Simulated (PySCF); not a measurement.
# triplet KBr at 4 levels

Wanted: a comparison of 4 runs (U-revPBE/def2-TZVPP, UBLYP/def2-TZVPP, UPBE0/def2-TZVPP, UCCSD(T)/def2-TZVPP) of triplet KBr. The job is set up through a Python script.

The results are computed with PySCF 2.14.0.

4 further runs of the same task are left out: 4 set aside as unsound or not needed. Runs told in other sessions of the task aren't counted.

## Step 1: The molecule

KBr: 2 atoms, total charge 0, spin state triplet. SMILES of the parent species: `[K][Br]`. Geometry: relaxed at PBE0-D4/def2-TZVP. That shape belongs to the parent species and isn't relaxed for this state.

Bond lengths: K1–Br2 2.848 Å.

## Step 2: The energy at U-revPBE/def2-TZVPP (run 1)

Contents of input.py:

```python
from pyscf import gto, dft

molecule = gto.M(
    atom='''
K        1.227000      -0.459700       0.613400
Br      -1.197500       0.399500      -0.609300
''',
    verbose=4,
    basis='def2-tzvpp',
    max_memory=1860,
    spin=2,
)

ks = dft.UKS(molecule, xc='revpbe')
ks.grids.level = 5
ks.conv_tol = 1e-10
ks.kernel()
if not ks.converged:
    ks = ks.newton().run(ks.mo_coeff, ks.mo_occ)

etot = ks.e_tot
print(f'total energy: {etot:.8f} hartree')
```

Started as:

```sh
$ OMP_NUM_THREADS=1 python input.py
```

Output:

```text
PySCF version 2.14.0

[INPUT] num. atoms = 2
[INPUT] num. electrons = 54
[INPUT] charge = 0
[INPUT] spin (= nelec alpha-beta = 2S) = 2
[INPUT] symmetry False subgroup None
[INPUT] Mole.unit = angstrom
[INPUT] Symbol           X                Y                Z      unit          X                Y                Z       unit  Magmom
[INPUT]  1 K      1.227000000000  -0.459700000000   0.613400000000 AA    2.318693954841  -0.868707099463   1.159158004808 Bohr   0.0
[INPUT]  2 Br    -1.197500000000   0.399500000000  -0.609300000000 AA   -2.262947034167   0.754945586764  -1.151410127697 Bohr   0.0

nuclear repulsion = 123.558984086034
number of shells = 29
number of NR pGTOs = 168
number of NR cGTOs = 81
basis = def2-tzvpp
ecp = {}

[... 35 lines left out ...]
[... the frontier-level lines of each cycle are left out ...]
[... 1 line left out ...]
[... 5 lines left out ...]
[... 5 lines left out ...]
[... 5 lines left out ...]
[... 5 lines left out ...]
[... 5 lines left out ...]
[... 5 lines left out ...]
[... 5 lines left out ...]

cycle= 8 E= -3173.68141902068  delta_E= -1.59e-08  |g|= 2.46e-05  |ddm|= 0.000505


cycle= 9 E= -3173.68141902214  delta_E= -1.46e-09  |g|= 6.56e-06  |ddm|= 0.000147


cycle= 10 E= -3173.68141902228  delta_E= -1.45e-10  |g|= 1.39e-06  |ddm|= 4.96e-05


cycle= 11 E= -3173.68141902227  delta_E= 8.19e-12  |g|= 6.46e-07  |ddm|= 5.27e-06


Extra cycle  E= -3173.68141902228  delta_E= -1e-11  |g|= 5.11e-07  |ddm|= 3.99e-06
converged SCF energy = -3173.68141902228  <S^2> = 2.0025031  2S+1 = 3.0016682
total energy: -3173.68141902 hartree
```

It took 12 s on 1 thread of Arm Neoverse V1, shared host; peak memory 0.39 GiB.

## Step 3: A single-point energy at UBLYP/def2-TZVPP (run 2)

Contents of input.py:

```python
from pyscf import gto, dft

system = gto.Mole()
system.atom = 'K 1.227000 -0.459700 0.613400; Br -1.197500 0.399500 -0.609300'
system.verbose = 3
system.spin = 2
system.max_memory = 1860
system.basis = 'def2-tzvpp'
system.charge = 0
system.build()

ks = dft.UKS(system)
ks.xc = 'blyp'
ks.grids.level = 5
ks.conv_tol = 1e-10
ks.kernel()
if not ks.converged:
    ks = ks.newton().run(ks.mo_coeff, ks.mo_occ)

e_final = ks.e_tot
print(f'total energy: {e_final:.8f} hartree')
```

Started as:

```sh
$ OMP_NUM_THREADS=1 python input.py
```

Output:

```text
WARN: HOMO -0.0772630469215345 >= LUMO -0.299800628218262

WARN: HOMO -0.0768382411425694 >= LUMO -0.323658342853539

WARN: HOMO -0.0792214280745647 >= LUMO -0.298874687995019

WARN: HOMO -0.0793827700319714 >= LUMO -0.302173978957951

WARN: HOMO -0.0793707150923622 >= LUMO -0.304400734740117

WARN: HOMO -0.0793521074005232 >= LUMO -0.30276562911704

WARN: HOMO -0.0793234476303404 >= LUMO -0.302944861423653

WARN: HOMO -0.0793281823112171 >= LUMO -0.302841248876631

WARN: HOMO -0.079348977286239 >= LUMO -0.302533217932259

WARN: HOMO -0.0793797964199463 >= LUMO -0.302235957742361

WARN: HOMO -0.0793548662722463 >= LUMO -0.302222954582758

WARN: HOMO -0.0793599704076424 >= LUMO -0.302227199656371

WARN: HOMO -0.0793602405310727 >= LUMO -0.302228639543929

WARN: HOMO -0.0793603963312153 >= LUMO -0.302228373710475

WARN: HOMO -0.0793603051886036 >= LUMO -0.302227964564428

WARN: HOMO -0.0793601744746484 >= LUMO -0.302228589818184

converged SCF energy = -3174.02923312967  <S^2> = 2.0016702  2S+1 = 3.0011133
total energy: -3174.02923313 hartree
```

Run time: 15 s. Hardware: 1 thread of Arm Neoverse V1, shared host; peak memory 0.39 GiB.

## Step 4: The energy at UPBE0/def2-TZVPP (run 3)

Contents of calc.py:

```python
from pyscf import gto, dft

molecule = gto.Mole()
molecule.atom = 'K 1.227000 -0.459700 0.613400; Br -1.197500 0.399500 -0.609300'
molecule.max_memory = 1860
molecule.basis = 'def2-tzvpp'
molecule.charge = 0
molecule.spin = 2
molecule.verbose = 3
molecule.build()

mf = dft.UKS(molecule, xc='pbe0')
mf.conv_tol = 1e-10
mf.grids.level = 5
mf.kernel()
if not mf.converged:
    mf = mf.newton().run(mf.mo_coeff, mf.mo_occ)

e_tot = mf.e_tot
print(f'total energy: {e_tot:.8f} hartree')
```

Started as:

```sh
$ OMP_NUM_THREADS=1 python calc.py
```

Output:

```text
WARN: HOMO -0.0755539326873818 >= LUMO -0.343931281300692

WARN: HOMO -0.100104203856364 >= LUMO -0.28686497611179

WARN: HOMO -0.100566807785102 >= LUMO -0.262215697338724

WARN: HOMO -0.100301587956117 >= LUMO -0.258581746285552

WARN: HOMO -0.100117786077054 >= LUMO -0.257861287918465

WARN: HOMO -0.100134197026846 >= LUMO -0.257916823737128

WARN: HOMO -0.100128067656541 >= LUMO -0.257911829506021

WARN: HOMO -0.100127247140581 >= LUMO -0.257903192366774

WARN: HOMO -0.100127213051302 >= LUMO -0.257894915313094

WARN: HOMO -0.100127217300589 >= LUMO -0.257896152745189

WARN: HOMO -0.100127394924924 >= LUMO -0.2578954144757

converged SCF energy = -3173.53681107156  <S^2> = 2.0031961  2S+1 = 3.00213
total energy: -3173.53681107 hartree
```

Wall time 12 s (1 thread of Arm Neoverse V1, shared host); peak memory 0.39 GiB.

## Step 5: The energy at UCCSD(T)/def2-TZVPP (run 4)

Contents of job.py:

```python
from pyscf import gto, cc

mol = gto.M(
    atom='''
K      2.318694    -0.868707     1.159158
Br    -2.262947     0.754946    -1.151410
''',
    max_memory=1860,
    basis='def2-tzvpp',
    spin=2,
    unit='bohr',
    verbose=4,
    charge=0,
)

mf = mol.UHF()
mf.conv_tol = 1e-10
mf.kernel()
if not mf.converged:
    mf = mf.newton().run(mf.mo_coeff, mf.mo_occ)

mycc = cc.CCSD(mf, frozen=14)
mycc.kernel()
e_t = mycc.ccsd_t()
etot = mycc.e_tot + e_t
print('E(%s) = %.9f' % ('CCSD(T)', etot))
```

Started as:

```sh
$ OMP_NUM_THREADS=1 python job.py
```

Output:

```text
PySCF version 2.14.0

[INPUT] num. atoms = 2
[INPUT] num. electrons = 54
[INPUT] charge = 0
[INPUT] spin (= nelec alpha-beta = 2S) = 2
[INPUT] symmetry False subgroup None
[INPUT] Mole.unit = bohr
[INPUT] Symbol           X                Y                Z      unit          X                Y                Z       unit  Magmom
[INPUT]  1 K      1.227000023897  -0.459699947367   0.613399997456 AA    2.318694000000  -0.868707000000   1.159158000000 Bohr   0.0
[INPUT]  2 Br    -1.197499981920   0.399500218675  -0.609299932425 AA   -2.262947000000   0.754946000000  -1.151410000000 Bohr   0.0

nuclear repulsion = 123.558983004034
number of shells = 29
number of NR pGTOs = 168
number of NR cGTOs = 81
basis = def2-tzvpp
ecp = {}

[... 19 lines left out ...]
WARN: beta  nocc = 26  HOMO -0.405465546217268 >= LUMO -0.405465546217242
[... 1 line left out ...]
WARN: HOMO -0.0469329841550268 >= LUMO -0.405465546217242
[... 50 lines left out ...]
converged SCF energy = -3171.53053788474  <S^2> = 2.0087703  2S+1 = 3.0058412
[... 12 lines left out ...]
Init t2, MP2 energy = -0.410215660782423
[... 14 lines left out ...]
UCCSD converged
[... 2 lines left out ...]
E(CCSD(T)) = -3171.972456078
```

Run time: 1.7 min. Hardware: 1 thread of Arm Neoverse V1, shared host; peak memory 0.94 GiB.

## Step 6: All runs side by side

```csv
run,level,integration grid,frozen core orbitals,energy (Eh),dipole moment (D) of the reference,HOMO energy (eV),⟨S²⟩,wall time
1,U-revPBE/def2-TZVPP,5,–,-3173.681419,2.43,-2.27,2.003,12 s
2,UBLYP/def2-TZVPP,5,–,-3174.029233,2.04,-2.16,2.002,15 s
3,UPBE0/def2-TZVPP,5,–,-3173.536811,2.49,-2.72,2.003,12 s
4,UCCSD(T)/def2-TZVPP,–,14,-3171.972456,3.36,-3.66,2.009,1.7 min
```

## Step 7: Results

```
                                                         quantity           value
                                              run 4: total energy  -3171.97246 Eh
                      run 4: dipole moment (Hartree–Fock density)          3.36 D
run 4: HOMO energy (Hartree–Fock orbitals) (highest over α and β)        -3.66 eV
 run 4: LUMO energy (Hartree–Fock orbitals) (lowest over α and β)        -2.45 eV
              run 4: correlation energy (14 core orbitals frozen)      -441.9 mEh
                                            run 4: (T) correction       -9.42 mEh
                         run 4: ⟨S²⟩ of the reference determinant           2.009
                                             run 4: T1 diagnostic           0.012
```

In words: Over runs 1, 2, 3 the dipole moment (its size) runs from 2.04 D (UBLYP/def2-TZVPP) to 2.49 D (UPBE0/def2-TZVPP). Totals of different functionals can't be ranked against each other. All runs together took 2.4 min, the longest 1.7 min.
